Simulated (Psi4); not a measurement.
**A workflow on BSiN2H5 (SMILES N[SiH]1BN1)**

Aim: a structure relaxation (singlet BSiN2H5, wB97X-D/def2-SVPD), then a single-point energy (doublet [BSiN2H5]+, U-wB97X-D/def2-SVPD), then a geometry optimisation (doublet [BSiN2H5]+, U-wB97X-D/def2-SVPD), then the energy (doublet [BSiN2H5]−, U-wB97X-D/def2-SVPD), then a geometry optimisation (doublet [BSiN2H5]−, U-wB97X-D/def2-SVPD) of BH5N2Si. 

Program for the calculation: Psi4 1.11.

### Step 1. The molecule

BSiN2H5 has 9 atoms, charge 0, and is taken as a singlet. As SMILES, `N[SiH]1BN1`. The shape is that of a PBE0-D4/def2-TZVP optimisation. This is one conformer, not always the lowest. The run starts from this shape.

Bond lengths: N1–Si2 1.702 Å, Si2–B3 1.914 Å, Si2–N4 1.755 Å, B3–N4 1.389 Å, N1–H5 1.006 Å, N1–H6 1.005 Å, Si2–H7 1.482 Å, B3–H8 1.190 Å, N4–H9 1.011 Å. Some angles: N1–Si2–B3 127.2°, N1–Si2–N4 121.8°, B3–Si2–N4 44.2°, Si2–B3–N4 61.8°, Si2–N4–B3 74.0°, N1–Si2–H7 105.5°, B3–Si2–H7 127.1°, N4–Si2–H7 113.4°, Si2–N1–H5 122.6°, Si2–N1–H6 123.2°.

### Step 2. A geometry optimisation at wB97X-D/def2-SVPD (density fitting) (run 1)

Contents of calc.dat:

```
memory 1600 mb

molecule m {
  0 1
  N     -0.637800     1.588100     0.218200
  Si     0.258900     0.175500     0.530500
  B     -0.233900    -1.625800     0.110200
  N      0.650500    -0.971600    -0.738400
  H     -0.221300     2.503300     0.212900
  H     -1.561800     1.577300    -0.177300
  H      1.441200     0.620900     1.305200
  H     -0.741300    -2.702400     0.114400
  H      1.134000    -1.211600    -1.592900
  units angstrom
  symmetry c1
}

set basis def2-SVPD

optimize('wb97x-d')
print_variables()
```

Started as:

```console
$ psi4 -i calc.dat -o calc.out -n 1
```

calc.out:

```text
[...]
  Running in c1 symmetry.
[...]
  Nuclear repulsion =  149.962674332369971
[...]
  Multiplicity = 1
[...]
  Nalpha       = 19
  Nbeta        = 19
[...]
    Number of basis functions: 124
[...]
   @DF-RKS iter   1:  -426.37947553979183   -3.57422e-01   6.34878e-03 ADIIS/DIIS
[...]
   @DF-RKS iter   8:  -426.65726778127748   -1.14824e-11   5.41046e-09 DIIS
[...]
    Orbital Energies [Eh]
    ---------------------
    Doubly Occupied:
       1A    -66.282160     2A    -14.440011     3A    -14.432388
       4A     -6.861352     5A     -5.405297     6A     -3.755501
       7A     -3.753342     8A     -3.751831     9A     -0.955958
      10A     -0.933216    11A     -0.667847    12A     -0.592818
      13A     -0.577251    14A     -0.517110    15A     -0.470266
      16A     -0.428652    17A     -0.386088    18A     -0.365467
      19A     -0.310717
[...]
  @DF-RKS Final Energy:  -426.65726778127748
   => Energetics <=
    Nuclear Repulsion Energy =            148.7686752233601624
    One-Electron Energy =                -881.4781693882921445
    Two-Electron Energy =                 334.7657778345255224
    DFT Exchange-Correlation Energy =     -28.7110737657378650
    Empirical Dispersion Energy =          -0.0024776851331048
    VV10 Nonlocal Energy =                  0.0000000000000000
    Total Energy =                       -426.6572677812774828
[...]
 Multipole Moments:
 ------------------------------------------------------------------------------------
     Multipole            Electronic (a.u.)      Nuclear  (a.u.)        Total (a.u.)
 ------------------------------------------------------------------------------------
 L = 1.  Multiply by 2.5417464519 to convert [e a0] to [Debye]
 Dipole X            :          0.0466836            0.0100638            0.0567475
 Dipole Y            :         -2.0045340            2.5105791            0.5060451
 Dipole Z            :          0.1154741           -0.6329699           -0.5174958
 Magnitude           :                                                    0.7260191
[...]
  -Total Gradient:
     Atom            X                  Y                   Z
    ------   -----------------  -----------------  -----------------
       1       -0.000030686140    -0.000004529383     0.000154224310
       2        0.000021284880     0.000168633569     0.000099546200
       3        0.000176511132     0.000134751464    -0.000045269985
       4        0.000042717673    -0.000142673664    -0.000011709486
       5        0.000115288337     0.000034015330    -0.000040239428
       6        0.000079039213     0.000019978230    -0.000054257266
       7        0.000080117343     0.000081178847     0.000011861205
       8        0.000070738057     0.000050487598     0.000101375850
       9        0.000072945405     0.000053840019     0.000040135082
[...]
    Final optimized geometry and variables:
    Molecular point group: c1
    Full point group: C1
    Geometry (in Angstrom), charge = 0, multiplicity = 1:
    N           -0.709657521929     1.655532690256     0.087536483636
    SI           0.188047950136     0.225528460425     0.418897555666
    B           -0.297509351850    -1.585612604727    -0.012700303117
    N            0.589208695400    -0.935936709229    -0.864073701426
    H           -0.292541721468     2.575163816484     0.107442405904
    H           -1.647692051028     1.655113530864    -0.285690789916
    H            1.375410021668     0.671781607659     1.191366534350
    H           -0.811191664879    -2.667580109377     0.006160213266
    H            1.079358215521    -1.172444891820    -1.719535327607
  Variable Map:
[...]
```

The script printed:

```text
Optimizer: Optimization complete!
```

It took 91 s on 1 thread of Intel Xeon Platinum 8259CL at 2.50GHz (Skylake/Cascade Lake), shared host; peak memory 1.1 GiB.

Steps, from the record of the run:

```tsv
step	energy from the first frame kept (eV)	largest force (eV/Å)
0	0.0000	0.4756
1	-0.0126	0.1653
2	-0.0133	0.0679
3	-0.0136	0.0287
4	-0.0136	0.0154
5	-0.0136	0.0117
```

After the run. Bond lengths: N1–Si2 1.721 Å, Si2–B3 1.924 Å, Si2–N4 1.776 Å, B3–N4 1.390 Å, N1–H5 1.010 Å, N1–H6 1.010 Å, Si2–H7 1.485 Å, B3–H8 1.198 Å, N4–H9 1.014 Å. Some angles: N1–Si2–B3 127.4°, N1–Si2–N4 121.5°, B3–Si2–N4 43.9°, Si2–B3–N4 62.4°, Si2–N4–B3 73.7°, N1–Si2–H7 105.5°, B3–Si2–H7 127.0°, N4–Si2–H7 113.1°, Si2–N1–H5 122.5°, Si2–N1–H6 123.8°.

### Step 3. The doublet cation: a single-point energy at U-wB97X-D/def2-SVPD (density fitting) (run 2)

Contents of calc.in:

```
memory 1600 mb

molecule mol {
  1 2
  N     -0.641671     1.606076     0.207370
  Si     0.256035     0.176072     0.538731
  B     -0.229523    -1.635069     0.107133
  N      0.657195    -0.985393    -0.744240
  H     -0.224555     2.525707     0.227276
  H     -1.579705     1.605657    -0.165857
  H      1.443397     0.622325     1.311200
  H     -0.743205    -2.717037     0.125994
  H      1.147345    -1.221901    -1.599702
  units angstrom
  symmetry c1
}

set globals {
  reference uks
}

e, wfn = energy('wb97x-d/def2-SVPD', return_wfn=True)
print_variables()
```

Started as:

```console
$ psi4 -n 1 calc.in calc.out
```

calc.out:

```text
[...]
  Running in c1 symmetry.
[...]
  Nuclear repulsion =  148.768684844447790
[...]
  Multiplicity = 2
[...]
  Nalpha       = 19
  Nbeta        = 18
[...]
    Number of basis functions: 124
[...]
   @DF-UKS iter   1:  -426.12065687226209   -1.52625e-01   5.59711e-03 ADIIS/DIIS
[...]
   @DF-UKS iter  11:  -426.33245797045623   -6.08371e-07   8.31971e-07 DIIS
[...]
   @S^2 Observed:                7.591106852E-01
[...]
    Orbital Energies [Eh]
    ---------------------
    Alpha Occupied:
       1A    -66.542149     2A    -14.689633     3A    -14.674682
       4A     -7.126847     5A     -5.664909     6A     -4.015368
       7A     -4.013536     8A     -4.010796     9A     -1.206350
      10A     -1.168638    11A     -0.919900    12A     -0.820718
      13A     -0.805546    14A     -0.755876    15A     -0.702296
      16A     -0.668821    17A     -0.619651    18A     -0.614003
      19A     -0.580646
    Alpha Virtual:
      20A     -0.170651    21A     -0.124561    22A     -0.084460
      23A     -0.070247    24A     -0.055384    25A     -0.033439
[...]
  @DF-UKS Final Energy:  -426.33245797045623
   => Energetics <=
    Nuclear Repulsion Energy =            148.7686848444477903
    One-Electron Energy =                -872.2525225105171103
    Two-Electron Energy =                 325.6948683143145900
    DFT Exchange-Correlation Energy =     -28.5410109335379367
    Empirical Dispersion Energy =          -0.0024776851635209
    VV10 Nonlocal Energy =                  0.0000000000000000
    Total Energy =                       -426.3324579704562325
[...]
 Multipole Moments:
 ------------------------------------------------------------------------------------
     Multipole            Electronic (a.u.)      Nuclear  (a.u.)        Total (a.u.)
 ------------------------------------------------------------------------------------
 L = 1.  Multiply by 2.5417464519 to convert [e a0] to [Debye]
 Dipole X            :         -0.1831548            0.0100649           -0.1730899
 Dipole Y            :         -2.4365937            2.5105785            0.0739848
 Dipole Z            :          0.3114333           -0.6329692           -0.3215359
 Magnitude           :                                                    0.3725845
[...]
```

Wall time 21 s (1 thread of Intel Xeon Platinum 8259CL at 2.50GHz (Skylake/Cascade Lake), shared host); peak memory 0.99 GiB.

### Step 4. The doublet cation: a structure relaxation at U-wB97X-D/def2-SVPD (density fitting) (run 3)

Contents of run.py:

```python
import psi4

psi4.set_memory(1600000000)
psi4.set_num_threads(1)
psi4.set_output_file('bh5n2si.out', False)

molecule = psi4.geometry("""
1 2
N
Si 1 1.720636
B 2 1.92413 1 127.40393
N 3 1.39039 2 62.39261 1 98.82232
H 1 1.010002 2 122.5113 4 -109.12682
H 1 1.009558 5 113.04109 2 -170.77573
H 2 1.485153 1 105.51912 6 -169.07258
H 3 1.197865 4 134.84414 2 178.5651
H 4 1.013903 3 135.72109 8 -0.66746
units angstrom
symmetry c1
""")

options = {'basis': 'def2-SVPD', 'reference': 'uks', 'geom_maxiter': 50}
psi4.set_options(options)

result, w = psi4.optimize('wb97x-d', molecule=molecule, return_wfn=True)
print(f'total energy {result:.8f} hartree = {result * 27.211386:.5f} eV')
print(molecule.to_string(dtype='xyz', units='Angstrom'))
```

Started as:

```console
$ python run.py
```

bh5n2si.out (excerpt; [...] marks lines left out):

```text
[...]
  Running in c1 symmetry.
[...]
  Nuclear repulsion =  148.768660263532837
[...]
  Multiplicity = 2
[...]
  Nalpha       = 19
  Nbeta        = 18
[...]
    Number of basis functions: 124
[...]
   @DF-UKS iter   1:  -426.12065698955013   -1.52627e-01   5.59710e-03 ADIIS/DIIS
[...]
   @DF-UKS iter   8:  -426.36973290262932   -7.33280e-12   4.99936e-09 DIIS
[...]
   @S^2 Observed:                7.541390954E-01
[...]
  @DF-UKS Final Energy:  -426.36973290262932
   => Energetics <=
    Nuclear Repulsion Energy =            148.6378408466642611
    One-Electron Energy =                -872.1403954931017779
    Two-Electron Energy =                 325.6948477480912629
    DFT Exchange-Correlation Energy =     -28.5595863448858402
    Empirical Dispersion Energy =          -0.0024396593972801
    VV10 Nonlocal Energy =                  0.0000000000000000
    Total Energy =                       -426.3697329026293232
[...]
 Multipole Moments:
[...]
  -Total Gradient:
     Atom            X                  Y                   Z
    ------   -----------------  -----------------  -----------------
       1       -0.000043808077    -0.000008814328    -0.000142850522
       2       -0.000026024556     0.000098023390    -0.000105002168
       3        0.000062403190     0.000100234161    -0.000040819708
       4        0.000064184894     0.000072501537    -0.000086108254
       5       -0.000052494748    -0.000003937831    -0.000096798210
       6        0.000019230096     0.000031888607    -0.000066341277
       7       -0.000041619360     0.000048666706    -0.000093084403
       8        0.000097241948     0.000065841285    -0.000058738140
       9        0.000040140649     0.000197085869    -0.000073069711
[...]
    Final optimized geometry and variables:
    Molecular point group: c1
    Full point group: C1
    Geometry (in Angstrom), charge = 1, multiplicity = 2:
    N
    SI            1    1.670827
    B             2    2.169796      1  121.573252
    N             3    1.352610      2   53.545108      1   95.880366
    H             1    1.015663      2  122.154463      4 -169.090497
    H             1    1.014840      5  112.873968      2  174.145245
    H             2    1.466377      1  116.656112      6  172.052938
    H             3    1.185411      4  154.828352      2  177.392894
    H             4    1.021814      3  135.032464      8   -0.861736
[...]
```

On the terminal:

```text
Optimizer: Optimization complete!
total energy -426.36973290 hartree = -11602.11138 eV
9
1 2 BH5N2Si
N                    -0.224496058087     0.536042127425    -1.659958523827
Si                   -0.224496058087     0.536042127425     0.010868644943
B                    -0.224496058087    -1.312562510503     1.146948538176
N                     0.857717384717    -0.569467207779     0.821098558508
H                    -0.698848719584     1.253243544960    -2.200497985521
H                     0.153269666555    -0.208022973224    -2.237504690158
H                    -0.650513612351     1.775389000518     0.668735959320
H                    -0.782817554061    -2.242995824980     1.624200350413
H                     1.865011760570    -0.655361233110     0.969703819364
```

It took 5 min on 1 thread of Intel Xeon Platinum 8259CL at 2.50GHz (Skylake/Cascade Lake), shared host; peak memory 1.1 GiB.

Steps, from the record of the run:

```tsv
step	energy from the first frame kept (eV)	largest force (eV/Å)
0	0.0000	4.2325
1	-0.5558	2.5387
2	-0.8776	0.9924
3	-0.9580	0.1757
4	-0.9908	0.1449
5	-1.0094	0.1295
6	-1.0132	0.0656
7	-1.0138	0.0482
8	-1.0142	0.0352
9	-1.0142	0.0211
10	-1.0143	0.0119
11	-1.0143	0.0110
```

After the run. Bond lengths: N1–Si2 1.671 Å, Si2–N4 1.746 Å, B3–N4 1.353 Å, N1–H5 1.016 Å, N1–H6 1.015 Å, Si2–H7 1.466 Å, B3–H8 1.185 Å, N4–H9 1.022 Å. Angles: N1–Si2–N4 117.6°, Si2–N4–B3 87.9°, N1–Si2–H7 116.7°, N4–Si2–H7 120.5°, Si2–N1–H5 122.2°, Si2–N1–H6 124.7°, Si2–N4–H9 137.0°, B3–N4–H9 135.0°, N4–B3–H8 154.8°, H5–N1–H6 112.9°. A long bond or contact: Si2–B3 2.170 Å.

[end of part 1 of 2]
